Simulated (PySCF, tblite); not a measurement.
# C₂H₈BrGeSi radical: geometry, infrared bands and EPR parameters

Wanted: the infrared bands and EPR parameters of C₂H₈BrGeSi radical (`[SiH3][C]([GeH3])CBr`), by calculation.

Programs: tblite 0.8.0 and PySCF 2.14.0, with density-fitted response routines of our own. Each step states its level of theory. These are calculated values for one molecule in the gas phase, unless marked as measured. Atoms count from 0, in the outputs and in this text.

## 1. The starting structure

13 atoms, charge 0, multiplicity 2; geometry from: force field or distance geometry start.

Bonds of the start (Å): Si0–C1 1.86, C1–Ge2 1.95, C1–C3 1.52, C3–Br4 1.93, Si0–H5 1.45, Si0–H6 1.46, Si0–H7 1.49, Ge2–H8 1.54, Ge2–H9 1.54, Ge2–H10 1.56, C3–H11 1.12, C3–H12 1.12.

## 2. Geometry optimisation with GFN2-xTB

Job settings and geometry (Å):

```
{"job": {"kind": "relax", "xc": "GFN2-xTB", "basis": "xTB"}, "charge": 0, "multiplicity": 2}
Si    -1.507800    -0.821400     0.120800
C     -0.078700     0.143100    -0.574900
Ge     1.620800    -0.780700    -0.297600
C      0.025500     1.538000     0.007300
Br    -1.560400     2.590800    -0.336900
H     -1.381500    -1.118700     1.533100
H     -1.703400    -2.076300    -0.607000
H     -2.780900    -0.061400    -0.020600
H      1.456200    -2.287000    -0.009700
H      2.499400    -0.470600    -1.521200
H      2.270500    -0.098600     0.947400
H      0.180100     1.417800     1.110700
H      0.955900     2.025400    -0.369100
```

Started as:

```
> OMP_NUM_THREADS=1 python probes_run.py task.json out
```

This one command runs all jobs of the session in turn.

Standard output:

```text
step      E/eV     max force
  0    -435.11445    1.697
  1    -435.23571    1.098
  2    -435.34112    1.066
  3    -435.38423    0.800
  4    -435.43850    0.421
  5    -435.45122    0.330
  6    -435.47231    0.422
  7    -435.48898    0.396
  8    -435.51074    0.339
  9    -435.52370    0.242
 10    -435.53296    0.247
 11    -435.54218    0.319
 12    -435.55350    0.348
 13    -435.56407    0.315
 14    -435.57383    0.343
 15    -435.58493    0.296
 16    -435.59957    0.356
 17    -435.61365    0.390
 18    -435.62227    0.305
 19    -435.62750    0.167
 20    -435.63083    0.157
 21    -435.63431    0.167
 22    -435.63789    0.200
 23    -435.64102    0.159
 24    -435.64367    0.137
 25    -435.64583    0.120
 26    -435.64737    0.108
 27    -435.64852    0.112
 28    -435.64935    0.075
 29    -435.64989    0.068
 30    -435.65027    0.051
 31    -435.65055    0.052
 32    -435.65080    0.049
 33    -435.65102    0.043
 34    -435.65123    0.046
 35    -435.65145    0.047
 36    -435.65171    0.044
 37    -435.65205    0.068
 38    -435.65253    0.081
 39    -435.65318    0.072
 40    -435.65398    0.092
 41    -435.65494    0.087
 42    -435.65611    0.095
 43    -435.65765    0.118
 44    -435.65959    0.127
 45    -435.66204    0.141
 46    -435.66484    0.151
 47    -435.66811    0.148
 48    -435.67046    0.251
 49    -435.67466    0.350
 50    -435.68026    0.301
 51    -435.68675    0.552
 52    -435.68958    0.302
 53    -435.69722    0.157
 54    -435.70179    0.310
 55    -435.70781    0.379
 56    -435.72530    0.460
 57    -435.73690    0.307
 58    -435.74284    0.405
 59    -435.74912    0.123
 60    -435.75119    0.192
 61    -435.75475    0.146
 62    -435.75689    0.124
 63    -435.75998    0.108
 64    -435.76182    0.096
 65    -435.76361    0.094
 66    -435.76481    0.090
 67    -435.76603    0.081
 68    -435.76747    0.117
 69    -435.76913    0.097
 70    -435.77057    0.145
 71    -435.77156    0.095
 72    -435.77233    0.075
 73    -435.77323    0.072
 74    -435.77404    0.077
 75    -435.77453    0.046
 76    -435.77476    0.036
 77    -435.77497    0.036
 78    -435.77530    0.069
 79    -435.77585    0.100
 80    -435.77666    0.106
 81    -435.77751    0.070
 82    -435.77805    0.035
 83    -435.77830    0.030
 84    -435.77845    0.030
 85    -435.77864    0.029
 86    -435.77884    0.030
 87    -435.77898    0.028
 88    -435.77906    0.021
 89    -435.77911    0.022
 90    -435.77916    0.021
 91    -435.77920    0.019
 92    -435.77924    0.015
 93    -435.77926    0.012
 94    -435.77928    0.010
 95    -435.77930    0.010
 96    -435.77932    0.014
 97    -435.77935    0.020
 98    -435.77943    0.025
 99    -435.77954    0.028
100    -435.77967    0.026
101    -435.77977    0.026
102    -435.77985    0.027
103    -435.77997    0.032
104    -435.78023    0.053
105    -435.78078    0.078
106    -435.78172    0.096
107    -435.78294    0.098
108    -435.78454    0.059
109    -435.78531    0.106
110    -435.78598    0.077
111    -435.78670    0.068
112    -435.78733    0.079
113    -435.78812    0.072
114    -435.78935    0.065
115    -435.78870    0.198
116    -435.79075    0.131
117    -435.79240    0.119
118    -435.79380    0.082
119    -435.79463    0.060
120    -435.79589    0.082
121    -435.79627    0.074
122    -435.79630    0.089
123    -435.79679    0.037
124    -435.79693    0.034
125    -435.79733    0.036
126    -435.79759    0.041
127    -435.79783    0.039
128    -435.79803    0.040
129    -435.79822    0.030
130    -435.79837    0.034
131    -435.79850    0.035
132    -435.79866    0.035
133    -435.79886    0.037
134    -435.79911    0.051
135    -435.79938    0.057
136    -435.79969    0.058
137    -435.80016    0.042
138    -435.80048    0.037
139    -435.80070    0.028
140    -435.80082    0.023
141    -435.80089    0.019
142    -435.80094    0.016
143    -435.80100    0.016
144    -435.80104    0.017
145    -435.80109    0.019
146    -435.80114    0.021
147    -435.80122    0.023
148    -435.80131    0.024
149    -435.80138    0.018
150    -435.80145    0.016
151    -435.80152    0.020
152    -435.80159    0.019
153    -435.80165    0.016
154    -435.80169    0.014
155    -435.80172    0.015
156    -435.80175    0.016
157    -435.80179    0.014
158    -435.80182    0.013
159    -435.80185    0.012
160    -435.80187    0.011
161    -435.80188    0.011
162    -435.80189    0.009
```

Step by step: (not every step is listed)

```
step  energy from step 0 (eV)  largest force (eV/Å)
   0                   0.0000                1.6973
   1                  -0.1213                1.0984
   2                  -0.2267                1.0660
   3                  -0.2698                0.8003
   4                  -0.3240                0.4207
   5                  -0.3368                0.3303
   6                  -0.3579                0.4216
   7                  -0.3745                0.3960
   8                  -0.3963                0.3393
  22                  -0.5234                0.2001
  36                  -0.5373                0.0440
  50                  -0.5658                0.3014
  64                  -0.6474                0.0958
  78                  -0.6609                0.0687
  92                  -0.6648                0.0150
 106                  -0.6673                0.0962
 120                  -0.6814                0.0820
 134                  -0.6847                0.0506
 148                  -0.6869                0.0240
 157                  -0.6873                0.0143
 158                  -0.6874                0.0130
 159                  -0.6874                0.0122
 160                  -0.6874                0.0114
 161                  -0.6874                0.0107
 162                  -0.6874                0.0091
```

Close pairs (by a distance rule), those that changed most:

| bond | before (Å) | after (Å) | change (Å) |
| --- | --- | --- | --- |
| C3–Br4 | 1.934 | 2.093 | +0.159 |
| C1–C3 | 1.515 | 1.433 | -0.082 |
| Ge2–H10 | 1.561 | 1.499 | -0.062 |
| Ge2–H8 | 1.542 | 1.492 | -0.051 |
| Ge2–H9 | 1.538 | 1.496 | -0.042 |
| C3–H11 | 1.121 | 1.087 | -0.034 |
| C3–H12 | 1.116 | 1.089 | -0.027 |
| Si0–H7 | 1.489 | 1.467 | -0.023 |

The end geometry stands in the next job.

## 3. Infrared spectrum with GFN2-xTB

Job settings and geometry (Å):

```
{"job": {"kind": "ir", "xc": "GFN2-xTB", "basis": "xTB"}, "charge": 0, "multiplicity": 2}
Si    -1.610718    -0.901283     0.332529
C      0.012790     0.034024     0.259878
Ge     1.558092    -0.684270    -0.678597
C      0.059812     1.416561     0.634490
Br    -0.219544     2.583687    -1.080576
H     -2.347794    -0.403828     1.498309
H     -1.289371    -2.322640     0.459284
H     -2.382623    -0.656388    -0.890462
H      1.671731    -2.151480    -0.433938
H      1.450673    -0.470115    -2.155027
H      2.799135     0.006821    -0.200481
H     -0.740364     1.767066     1.281223
H      1.033794     1.782331     0.955641
```

Standard output:

```text
mode    cm-1     km/mol
  1      25.8      1.16
  2      50.1      0.72
  3      68.4      0.49
  4      78.7      1.48
  5     153.1      0.53
  6     210.8     10.11
  7     262.7      0.39
  8     361.8      5.68
  9     434.6      5.26
 10     469.4     15.66
 11     499.8     25.79
 12     564.8    124.91
 13     581.6    138.25
 14     755.9    460.47
 15     758.3    146.55
 16     774.1    190.38
 17     779.6    145.50
 18     801.4    215.03
 19     831.9     96.13
 20     853.0     92.17
 21     949.5     17.63
 22    1101.4     95.42
 23    1142.2     25.84
 24    1216.4     27.96
 25    1438.0      0.99
 26    1974.4    125.49
 27    2046.9    320.47
 28    2084.2    390.55
 29    2223.2    216.61
 30    2237.0    221.06
 31    2265.0    327.87
 32    2967.5      5.83
 33    3001.3     11.91
```

The strongest bands and the atoms that carry them (share of the mass-weighted mode):

| cm⁻¹ | km/mol | atoms |
| --- | --- | --- |
| 756 | 460.5 | H8 25 %, H10 22 %, H9 21 % |
| 774 | 190.4 | H7 54 %, H5 22 %, H6 15 % |
| 801 | 215.0 | C1 19 %, Si0 14 %, H12 11 % |
| 2047 | 320.5 | H9 63 %, H10 35 % |
| 2084 | 390.6 | H8 82 %, H10 11 % |
| 2223 | 216.6 | H7 95 % |
| 2237 | 221.1 | H5 94 % |
| 2265 | 327.9 | H6 95 % |

## 4. EPR parameters: B3LYP/def2-TZVP-core+pcH-1

The job, as its differences from that of step 3:

```diff
@@ -1,2 +1,2 @@
-{"job": {"kind": "ir", "xc": "GFN2-xTB", "basis": "xTB"}, "charge": 0, "multiplicity": 2}
+{"job": {"kind": "epr", "basis": "pcH-1"}, "charge": 0, "multiplicity": 2}
 Si    -1.610718    -0.901283     0.332529
```

Method: UKS B3LYP, def2-TZVP-core on Br Ge, pcH-1 on C H Si, non-relativistic, mean-field spin-orbit, GIAO.

Standard output:

```text
UKS, coarse grid
  cycle   1  E = -5021.64574453  |g| = 2.03e+00
  cycle   2  E = -5021.63599984  |g| = 9.62e-01
  cycle   3  E = -5021.68969460  |g| = 5.46e-01
  cycle   4  E = -5021.73581438  |g| = 9.94e-02
  cycle   5  E = -5021.74054467  |g| = 4.05e-02
  cycle   6  E = -5021.74131780  |g| = 5.63e-03
  cycle   7  E = -5021.74132859  |g| = 1.83e-03
  cycle   8  E = -5021.74132988  |g| = 1.40e-03
  cycle   9  E = -5021.74132977  |g| = 4.08e-04
UKS, final grid
  cycle   1  E = -5021.74138049  |g| = 2.57e-04
  cycle   2  E = -5021.74138050  |g| = 2.39e-04
  cycle   3  E = -5021.74138052  |g| = 6.85e-05
  cycle   4  E = -5021.74138052  |g| = 3.72e-05
  cycle   5  E = -5021.74138052  |g| = 1.46e-05
E = -5021.74138052 Eh   <S^2> = 0.7577 (exact 0.7500)
g shifts (ppm)      1          2          3
  rmc          -183       -183       -183
  gc            -13         79         60
  oz_so        -637      15111      35774
  total        -833      15007      35651
hyperfine (MHz)  atom isotope    a_iso     a_fc   dipolar eigenvalues
    0  29Si      33.98      34.03     -2.00      0.04      1.96
    1   13C      78.83      78.63    -65.01    -62.52    127.53
    2  73Ge      14.92      15.17     -0.88     -0.48      1.35
    3   13C      -5.48      -4.95     -8.73      1.99      6.74
    4  79Br     155.96     112.44   -203.67   -196.52    400.20
    5    1H      15.24      15.25     -2.81     -2.17      4.97
    6    1H      10.18      10.18     -2.89     -2.20      5.10
    7    1H      73.48      73.47     -2.97     -1.07      4.05
    8    1H      10.75      10.76     -2.51     -2.00      4.51
    9    1H      60.84      60.83     -2.15     -1.76      3.91
   10    1H      10.61      10.63     -2.49     -1.87      4.36
   11    1H       8.96       9.15     -4.93     -2.27      7.20
   12    1H      37.12      37.31     -5.39     -1.86      7.25
```

Wall time 9.2 min (1 thread of Arm Neoverse N1, shared host); peak memory 1.3 GiB.

Principal g values 2.00149, 2.01733, 2.03797; g(iso) = 2.01893, against 2.00232 for a free electron.

Hyperfine couplings; where a row names several nuclei, a(iso) is their mean (it holds for fast rotation or exchange) and the dipolar term the largest among them:

```
     nuclei  isotope  a(iso) (MHz)  a(iso) (G, at g = 2.0023)  largest dipolar term (MHz)
        Br4     79Br         156.0                       55.7                       400.2
         C1      13C          78.8                       28.1                       127.5
        Si0     29Si          34.0                       12.1                        -2.0
 H5, H6, H7       1H          33.0                       11.8                         5.1
H8, H9, H10       1H          27.4                        9.8                         4.5
   H11, H12       1H          23.0                        8.2                         7.2
        Ge2     73Ge          14.9                        5.3                         1.4
         C3      13C          -5.5                       -2.0                        -8.7
```

Mulliken spin populations:

Si0 -0.04; C1 0.84; Ge2 -0.04; C3 -0.10; Br4 0.23; H5 0.01; H6 0.01; H7 0.04; H8 0.01; H9 0.03; H10 0.01; H11 0.00; H12 0.01

In first order the couplings over 0.8 MHz of 79Br, 1H give 192 distinct lines over 248.0 G, if the averaged nuclei exchange fast; the same motion can average rows kept apart here too.

The fields below are evaluated on a grid from the run's orbitals.

ELF in a plane through or near 7 of the atoms.

Values, 10 rows by 14 columns:
```
0.00 0.00 0.00 0.00 0.00 0.00 0.00 0.00 0.00 0.00 0.00 0.00 0.00 0.00
0.00 0.00 0.00 0.00 0.00 0.00 0.00 0.01 0.00 0.00 0.00 0.00 0.00 0.00
0.00 0.00 0.00 0.00 0.14 0.82 0.52 0.12 0.22 0.01 0.00 0.00 0.00 0.00
0.00 0.00 0.01 0.01 0.17 0.99 0.98 0.49 0.97 0.17 0.00 0.02 0.00 0.00
0.00 0.01 0.90 0.99 0.40 0.05 0.59 0.86 0.15 0.13 0.95 0.98 0.27 0.00
0.00 0.07 0.98 1.00 0.82 0.30 0.91 0.56 0.61 0.20 0.98 1.00 0.64 0.00
0.00 0.00 0.17 0.40 0.24 0.29 0.31 0.21 0.24 0.25 0.31 0.28 0.04 0.00
0.00 0.00 0.01 0.27 1.00 1.00 0.87 0.07 0.99 1.00 0.87 0.06 0.00 0.00
0.00 0.00 0.00 0.11 0.95 0.98 0.34 0.01 0.90 0.98 0.69 0.02 0.00 0.00
0.00 0.00 0.00 0.00 0.00 0.00 0.00 0.00 0.00 0.00 0.00 0.00 0.00 0.00
```
The map spans 10.7 Å across and 9.8 Å up, centred on the molecule. Atoms in the plane (x, y in Å): C1 (-0.1, 0.1), C3 (0.0, 1.5), H5 (-2.7, -0.1), H6 (-1.5, -2.2), H8 (1.6, -2.2), H10 (2.7, -0.1), H11 (-1.0, 2.0).

log10 of the density (e/Å³) in the same plane.

Ten even steps from '0' (-4.0) to '9' (1.0):
```
0000000000000000000000000000
0000000000011111110000000000
0000000001122222221000000000
0000000122344444432200000000
0000000134555555543210000000
0000011245677777754321100000
0001122345788888764432210000
0012334445677987754444332100
0113455555567887655555542100
0123567776678987766777653210
0123567877778887778787653210
0123466778777777799876543210
0112455677766666788765542100
0002344677876556777764432100
0001234577865446687754321000
0000123456654445566543210000
0000122344443334444432210000
0000001222222112222221000000
0000000011111001111100000000
0000000000000000000000000000
```
The map spans 10.7 Å across and 9.8 Å up, centred on the molecule. Atoms in the plane (x, y in Å): C1 (-0.1, 0.1), C3 (0.0, 1.5), H5 (-2.7, -0.1), H6 (-1.5, -2.2), H8 (1.6, -2.2), H10 (2.7, -0.1), H11 (-1.0, 2.0).

On the surface of density 0.002 e/bohr³ the electrostatic potential runs from -0.63 V near Br4 to 1.32 V near H6.

The spin density lies nearest to C1 60 %; Br4 21 %.

## 5. Summary of results

| quantity | value |
| --- | --- |
| strongest single infrared mode (GFN2-xTB) | 756 cm⁻¹, 460 km/mol |
| zero-point energy (GFN2-xTB) | 48.6 kcal/mol |
| g(iso) (B3LYP) | 2.01893 |
| ⟨S²⟩ | 0.758 (exact 0.75) |
| largest a(iso) (averaged by class) | 79Br on Br4, 156.0 MHz |
| potential on the surface of density 0.002 e/bohr³, 1st and 99th percentile | -0.63 V and 1.32 V |

What this shows: Over 162 steps the energy fell by 0.687 eV; of the close pairs, C3–Br4 changed most, 1.934 to 2.093 Å. No mode is imaginary among the 33: a minimum at this level. GFN2-xTB is a fitted tight-binding method: band positions and strengths are rough. Its intensities can rank the bands wrongly. C1 carries the largest spin population, 0.84 e. The isotropic g lies 16.6 ppt above the free-electron value. The hyperfine terms hold no scalar relativity, which the heavier nuclei need. These values are for one conformer; the search (at its own cheap level) found 2 more, at 0.61, 1.25 kcal/mol, and measured spectra average over such forms.
